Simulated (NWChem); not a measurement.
# C16H21B (SMILES C=C(C)[C@]12C[C@](B3/C=C\C=C/[C@H](C)/C=C\3)(C1)C2): TDA-B3LYP-D2/pc-0 (density fitting with ahlrichs coulomb fitting)

We compute the vertical excitations of C16H21B. 

Program for the calculation: NWChem 7.3.0.

## Step 1: The structure to begin with

C16H21B: 38 atoms, total charge 0, spin state singlet. SMILES: `C=C(C)[C@]12C[C@](B3/C=C\C=C/[C@H](C)/C=C\3)(C1)C2`. The coordinates come from a GFN2-xTB relaxation. This is one conformer, not always the lowest.

Some bond lengths: C1–C2 1.325 Å, C2–C3 1.499 Å, C2–C4 1.482 Å, C4–C5 1.536 Å, C5–C6 1.559 Å, C6–B7 1.573 Å, B7–C8 1.543 Å, C8–C9 1.352 Å, C9–C10 1.440 Å, C10–C11 1.337 Å, C11–C12 1.495 Å, C12–C13 1.524 Å, C12–C14 1.500 Å, B7–C15 1.544 Å, C14–C15 1.337 Å, C4–C16 1.541 Å. Some angles: C1–C2–C3 123.2°, C1–C2–C4 121.7°, C3–C2–C4 115.2°, C2–C4–C5 127.8°, C2–C4–C16 127.1°, C2–C4–C17 127.0°, C5–C4–C16 87.1°, C5–C4–C17 87.2°, C16–C4–C17 87.0°, C4–C5–C6 75.2°.

## Step 2: The excited states at TDA-B3LYP-D2/pc-0 (density fitting with ahlrichs coulomb fitting)

Contents of c16h21b.nw:

```
start c16h21b
title "C16H21B B3LYP"
memory stack 1160 mb heap 290 mb global 1450 mb
charge 0

geometry units angstrom noautosym nocenter
  zmatrix
    C
    C 1 1.324694
    C 2 1.499005 1 123.15471
    C 2 1.481943 1 121.67566 3 179.93865
    C 4 1.535768 2 127.77562 1 2.94094
    C 5 1.558503 4 75.19623 2 -179.88415
    B 6 1.573345 5 124.94961 4 -179.90134
    C 7 1.543007 6 115.6937 5 80.42793
    C 8 1.352414 7 131.3024 6 158.52337
    C 9 1.439732 8 129.53793 7 12.75989
    C 10 1.337366 9 127.14612 8 40.33358
    C 11 1.495167 10 124.41721 9 -2.23061
    C 12 1.524013 11 112.5229 10 148.61139
    C 12 1.500043 11 101.51092 10 -90.46661
    C 14 1.336529 12 123.13188 11 84.76725
    C 4 1.541437 2 127.06494 1 123.31287
    C 4 1.542518 2 127.02367 1 -117.50592
    H 1 1.076627 2 121.59696 4 -0.1483
    H 1 1.077306 18 116.45456 2 -179.97077
    H 3 1.089485 2 110.05871 1 121.28954
    H 3 1.089671 20 107.79114 2 -120.00003
    H 3 1.08684 20 108.93345 21 -118.02811
    H 5 1.088383 4 117.0766 2 -67.82238
    H 5 1.088328 23 110.98114 4 -137.89577
    H 8 1.087954 9 113.41744 10 -178.76013
    H 9 1.088371 8 117.79193 25 3.8175
    H 10 1.084577 11 117.95011 12 -175.89982
    H 11 1.082153 10 119.53266 27 4.62405
    H 12 1.093213 11 109.46368 28 -155.23629
    H 13 1.088577 12 110.7736 29 -179.84218
    H 13 1.087906 30 108.44364 12 121.24642
    H 13 1.087778 31 108.48861 30 -117.64691
    H 14 1.084267 15 121.55473 7 179.17169
    H 15 1.085723 14 116.11386 33 -3.82736
    H 16 1.088548 4 116.3209 2 -67.3332
    H 16 1.088714 35 110.81667 4 -137.14175
    H 17 1.088592 4 116.24983 2 67.4766
    H 17 1.088852 37 110.95418 4 136.82026
  end
end

basis spherical
  * library pc-0
end

basis "cd basis" spherical
  * library "ahlrichs coulomb fitting"
end

dft
  xc b3lyp
  disp vdw 2
  grid fine
  mulliken
end

tddft
  cis
  nroots 5
  notriplet
end

task tddft
```

The run is started by

```bash
$ nwchem c16h21b.nw > c16h21b.out
```

Standard output:

```text
[...]
 **** WARNING Zero Coefficient **** on atom "               C"
 angular momentum value: 0  standard basis set name: "pc-0"
 input line that generated warning:
    65:       0.446510E+03           0.197880E-01           0.000000E+00
[...]
          Wavefunction type:  closed shell.
          No. of atoms     :    38
          No. of electrons :   122
[...]
          Charge           :     0
          Spin multiplicity:     1
[...]
          AO basis - number of functions:   195
[...]
              XC Information
              --------------
                         B3LYP Method XC Potential
                     Hartree-Fock (Exact) Exchange  0.200
                        Slater Exchange Functional  0.800 local
                    Becke 1988 Exchange Functional  0.720 non-local
              Lee-Yang-Parr Correlation Functional  0.810
                  VWN I RPA Correlation Functional  0.190 local
[...]
 d= 0,ls=0.0,diis     1   -645.3304423715 -1.76D+03  7.91D-03  1.76D+00    13.6
[...]
 d= 0,ls=0.0,diis    10   -645.5429953622 -1.30D-07  1.04D-06  2.81D-08    86.0
         Total DFT energy =     -645.542995362224
      One electron energy =    -3077.288307639807
           Coulomb energy =     1416.857308681082
    Exchange-Corr. energy =      -98.351507891039
 Nuclear repulsion energy =     1113.297555035740
    Dispersion correction =       -0.058043548200
[...]
      Total Density - Mulliken Population Analysis
     ---------------------------------------------
    Atom       Charge   Shell Charges
 -----------   ------   -------------------------------------------------------
    1 C    6     6.46   0.55  1.44  1.39  1.54  1.55
    2 C    6     5.86   0.55  1.44  1.37  1.54  0.96
    3 C    6     6.60   0.55  1.44  1.39  1.56  1.67
    4 C    6     5.96   0.55  1.44  1.36  1.52  1.10
    5 C    6     6.31   0.55  1.44  1.36  1.51  1.45
    6 C    6     6.18   0.55  1.44  1.39  1.49  1.31
    7 B    5     4.43   0.61  1.37  1.15  1.16  0.14
    8 C    6     6.39   0.55  1.44  1.41  1.51  1.48
    9 C    6     6.14   0.55  1.44  1.39  1.53  1.24
   10 C    6     6.16   0.55  1.44  1.37  1.56  1.25
[...]
 **** WARNING Zero Coefficient **** on atom "               B"
 angular momentum value: 0  standard basis set name: "pc-0"
 input line that generated warning:
    51:       0.303730E+03           0.201210E-01           0.000000E+00
 **** WARNING Zero Coefficient **** on atom "               B"
 angular momentum value: 0  standard basis set name: "pc-0"
 input line that generated warning:
    54:       0.263480E+01           0.000000E+00           0.593630E+00
[...]
  Root   1 singlet a              0.162780682 a.u.                4.4295 eV
[...]
     Dipole Oscillator Strength                    0.0833852212
[...]
     Total Oscillator Strength                     0.0833881243
[...]
  Root   2 singlet a              0.164785594 a.u.                4.4840 eV
[...]
  Root   3 singlet a              0.174072797 a.u.                4.7368 eV
[...]
  Root   4 singlet a              0.188441061 a.u.                5.1277 eV
[...]
     Dipole Oscillator Strength                    0.0126726143
[...]
     Total Oscillator Strength                     0.0126742988
[...]
  Root   5 singlet a              0.195380617 a.u.                5.3166 eV
[...]
     Dipole Oscillator Strength                    0.0008189023
[...]
     Total Oscillator Strength                     0.0008210995
[...]
```

Run time: 11 min. Hardware: 1 thread of Intel Xeon 6975P-C (Granite Rapids), shared host; peak memory 0.25 GiB.

The roots found:

| excited state | energy (eV) | strength | label |
| --- | --- | --- | --- |
| 1 | 4.429 | 0.0834 | singlet a |
| 2 | 4.484 | 0.0531 | singlet a |
| 3 | 4.737 | 0.0861 | singlet a |
| 4 | 5.128 | 0.0127 | singlet a |
| 5 | 5.317 | 0.0008 | singlet a |

## Step 3: What came out

At TDA-B3LYP-D2/pc-0 (density fitting with ahlrichs coulomb fitting):

| quantity | value |
| --- | --- |
| ground-state or mean-field energy | -645.54300 Eh |
| dipole moment (of the density that the program reports) | 1.85 D |
| HOMO energy (B3LYP Kohn–Sham orbitals) | -6.62 eV |
| LUMO energy (B3LYP Kohn–Sham orbitals) | -1.72 eV |
| HOMO–LUMO gap (B3LYP Kohn–Sham orbitals) | 4.90 eV |
| dispersion energy | -152.39 kJ/mol |
| lowest singlet excitation energy | 4.43 eV |

**Reading.** The brightest of the 5 transitions from the ground state lies at 4.74 eV (262 nm, f = 0.086); the lowest, at 4.43 eV, has f = 0.083. Mulliken charges run from -0.60 on C3 to +0.57 on B7.
